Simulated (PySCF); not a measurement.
# C2O4Tb (Tb(ox)+): the cost of one run

Program: PySCF 2.14.0. Level of theory: PBE0, Tb lcecp-1-SVP with ECP54, O def2-SVP, C def2-SVP; scalar-relativistic core potentials, no spin–orbit coupling. These are calculated values, not measurements.

1 further run of the same task is left out (for a known fault of the program).

## 1. Where the work starts

7 atoms, charge 1, spin multiplicity 1.

Bond lengths: Tb1–O2 2.460 Å, Tb1–O3 2.460 Å, O2–C4 1.275 Å, O3–C5 1.275 Å, C4–C5 1.560 Å, C4–O6 1.239 Å, C5–O7 1.239 Å. Angles: O2–Tb1–O3 65.5°, Tb1–O2–C4 121.7°, Tb1–O3–C5 121.7°, O2–C4–C5 115.6°, O2–C4–O6 127.0°, C5–C4–O6 117.4°, O3–C5–C4 115.6°, O3–C5–O7 127.0°, C4–C5–O7 117.4°.

As a file:

```xyz
7

Tb    0.0000    0.0000    0.0000
O     1.3300    0.0000    2.0695
O    -1.3300    0.0000    2.0695
C     0.7800    0.0000    3.2195
C    -0.7800    0.0000    3.2195
O     1.3500    0.0000    4.3195
O    -1.3500    0.0000    4.3195
```

Formal oxidation states: Tb +3. Ligands: ox is oxalate. Each metal's 8 4f electrons lie in its core potential, so multiplicities, spins and levels count the valence alone.

## 2. SCF at the start, singlet

Contents of run.py (the lines that set the calculation):

```python
mol = gto.M(atom='''
Tb     0.00000     0.00000     0.00000
O      1.33000     0.00000     2.06950
O     -1.33000     0.00000     2.06950
C      0.78000     0.00000     3.21950
C     -0.78000     0.00000     3.21950
O      1.35000     0.00000     4.31950
O     -1.35000     0.00000     4.31950''',
    basis={'Tb': 'lcecp-1-SVP', 'O': 'def2-SVP', 'C': 'def2-SVP'},
    ecp={'Tb': 'lcecp-1-SVP'},
    charge=1, spin=0)
mf = dft.RKS(mol, xc='PBE0')
mf.grids.atom_grid = (50, 194)  # f atoms: unpruned, at least (60, 302)
mf = mf.density_fit()  # fitting sets: Tb AutoAux, O def2-universal-JKFIT, C def2-universal-JKFIT
mf.conv_tol = 1e-08; mf.max_cycle = 55
mf.kernel(dm0)  # dm0: free metal ions and neutral atoms
```

The run is started by

```console
OMP_NUM_THREADS=2 python run.py
```

What time and memory should one allow on 2 threads of Intel Xeon Platinum 8488C (Sapphire Rapids), shared host?

About 4.4 s, with a peak of 0.6 GiB.
